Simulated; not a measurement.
**C3H6O2 (ethyl formate): r2SCAN/6-31G(d) (spherical functions)**

Aim: the electronic atomisation energy of C3H6O2 (ethyl formate) at r2SCAN/6-31G* (spherical functions), from 4 runs. 

The calculation is run with an electronic-structure code.

47 further runs of the same task are left out: 47 set aside as unsound or not needed.

### 1 The molecule

The species is C3H6O2 (11 atoms), meant as a singlet with charge 0. As SMILES, `CCOC=O`. The shape is that of a PBE0-D4/def2-TZVP optimisation. This is one conformer, not always the lowest.

Bond lengths: C1–C2 1.508 Å, C2–O3 1.438 Å, O3–C4 1.329 Å, C4–O5 1.197 Å, C1–H6 1.092 Å, C1–H7 1.091 Å, C1–H8 1.092 Å, C2–H9 1.091 Å, C2–H10 1.090 Å, C4–H11 1.100 Å. Some angles: C1–C2–O3 111.3°, C2–O3–C4 116.4°, O3–C4–O5 126.3°, C1–C2–H9 111.3°, C1–C2–H10 111.5°, O3–C2–H9 108.7°, O3–C2–H10 104.4°, C2–C1–H6 109.6°, C2–C1–H7 110.8°, C2–C1–H8 110.9°.

### 2 A single-point energy at r2SCAN/6-31G(d) (spherical functions)

in.yaml reads:

```yaml
crystal:
  periodic: [false, false, false]
  atoms:
    - symbol: C
      position_ang: [-0.299500, -0.524900, 1.232400]
    - symbol: C
      position_ang: [0.160800, 0.664100, 0.426200]
    - symbol: O
      position_ang: [-0.490700, 0.711500, -0.855000]
    - symbol: C
      position_ang: [0.057300, -0.014800, -1.824100]
    - symbol: O
      position_ang: [1.038300, -0.694200, -1.733000]
    - symbol: H
      position_ang: [0.156600, -0.494600, 2.224600]
    - symbol: H
      position_ang: [-0.004700, -1.457900, 0.750600]
    - symbol: H
      position_ang: [-1.384300, -0.515300, 1.354300]
    - symbol: H
      position_ang: [1.240500, 0.642300, 0.270000]
    - symbol: H
      position_ang: [-0.114700, 1.603600, 0.905800]
    - symbol: H
      position_ang: [-0.534200, 0.107100, -2.743600]
basis:
  gaussian:
    orbitals: 6-31G_st_-spherical.json
hamiltonian:
  xc: r2scan
accuracy: high
output: {orbitals: {seedname: orbitals}}
```

The basis set 6-31G* is read from a file made from the Basis Set Exchange's data (not shown).

Launch:

```sh
$ dft run in.yaml --threads 1 --pin off --max-ram 3480MiB --events-out events.jsonl --progress --plain --runs-dir runs
```

Output:

```text
Warning: RAYON_NUM_THREADS=1 ignored (pool sized by the plan → 1); use --threads N
Functional definition: r2SCAN
  name "r2SCAN"
  parameter k0 = 0.174
  parameter k1 = 0.065
  parameter a1 = 4.9479
  exchange = r2scan_x(k0 = k0, k1 = k1, a1 = a1)
  correlation = r2scan_c
2015 factors; integrals over basis functions are off by at most 3.3e-9 eV
mean field evaluation 1: about -7292.0192 eV, gradient 5.7e1 eV
mean field evaluation 2: about -7281.1430 eV, gradient 9.4e1 eV
mean field evaluation 4: about -7298.6955 eV, gradient 6.7e0 eV
mean field evaluation 8: about -7298.7723 eV, gradient 6.3e-1 eV
mean field evaluation 16: about -7298.7731 eV, gradient 1.4e-5 eV
mean field -7298.77310996 eV, -268.2249645050 hartree, gradient 4.5e-8 eV, S^2 0.000000; 0 other end points of the search recorded, 0 dependent functions left out
reference -7298.77311046 eV, -268.2249645233 hartree; 20, 20 occupied and 62, 62 virtual orbitals, 2015 factors
Total energy: -7298.77311046 eV, -268.2249645233 hartree
```

Run time: 13 s. Hardware: 1 thread of Arm Neoverse V1, shared host; peak memory 0.28 GiB.

### 3 The C atom

input.yaml reads:

```yaml
crystal:
  periodic: [false, false, false]
  atoms:
    - {symbol: C, position_ang: [0.000000, 0.000000, 0.000000]}
basis:
  gaussian:
    orbitals: 6-31G_st_-spherical.json
magnetization:
  spin_polarized: true
  initial_magnetization: 2
hamiltonian:
  xc: {name: r2SCAN}
accuracy: high
```

The basis set 6-31G* is read from a file made from the Basis Set Exchange's data (not shown).

Run the same way, it converges to -37.81920 Eh (log not shown).

### 4 The H atom at the same level

run.yaml reads:

```yaml
crystal:
  periodic: [false, false, false]
  atoms:
    - {symbol: H, position_ang: [0.000000, 0.000000, 0.000000]}
basis:
  gaussian:
    orbitals: "6-31G*"
magnetization:
  spin_polarized: true
  initial_magnetization: 1
hamiltonian:
  xc: r2scan
accuracy: high
```

Launch:

```sh
$ dft run run.yaml --threads 1 --pin off --max-ram 3480MiB --events-out events.jsonl --progress --plain --runs-dir runs
```

Output (excerpt; [...] marks lines left out):

```text
Warning: RAYON_NUM_THREADS=1 ignored (pool sized by the plan → 1); use --threads N
[... 7 set-up lines as earlier in the session ...]
3 factors; integrals over basis functions are off by at most 5.4e-10 eV
mean field evaluation 1: about -13.5583 eV, gradient 1.1e-1 eV
mean field evaluation 2: about -13.5574 eV, gradient 9.2e-2 eV
mean field evaluation 4: about -13.5574 eV, gradient 4.8e-4 eV
mean field evaluation 8: about -13.5574 eV, gradient 5.0e-9 eV
mean field -13.55743762 eV, -0.4982266430 hartree, gradient 5.0e-9 eV, S^2 0.750000; 0 other end points of the search recorded, 0 dependent functions left out
reference -13.55743811 eV, -0.4982266610 hartree; 1, 0 occupied and 1, 2 virtual orbitals, 3 factors
Total energy: -13.55743811 eV, -0.4982266610 hartree
```

Run time: 0.4 s. Hardware: 1 thread of Arm Neoverse V1, shared host.

### 5 The O atom

in.yaml reads:

```yaml
crystal:
  periodic: [false, false, false]
  atoms:
    - {symbol: O, position_ang: [0.000000, 0.000000, 0.000000]}
basis:
  gaussian:
    orbitals: 6-31G_st_-spherical.json
magnetization:
  spin_polarized: true
  initial_magnetization: 2
hamiltonian:
  xc: r2scan
accuracy: high
```

The basis set 6-31G* is read from a file made from the Basis Set Exchange's data (not shown).

Run the same way, it converges to -75.02239 Eh (log not shown).

### 6 What came out

At r2SCAN/6-31G* (spherical functions):

```
                     quantity          value
       molecule: total energy  -268.22496 Eh
        molecule: HOMO energy       -6.61 eV
        molecule: LUMO energy       -0.37 eV
      molecule: HOMO–LUMO gap        6.25 eV
         C atom: total energy   -37.81920 Eh
                 C atom: ⟨S²⟩          2.004
         H atom: total energy    -0.49823 Eh
                 H atom: ⟨S²⟩          0.750
         O atom: total energy   -75.02239 Eh
                 O atom: ⟨S²⟩          2.003
electronic atomisation energy      47.163 eV
```

Taking the molecule apart into free atoms costs 47.16 eV (1088 kcal/mol), before zero-point energy and without spin-orbit coupling.
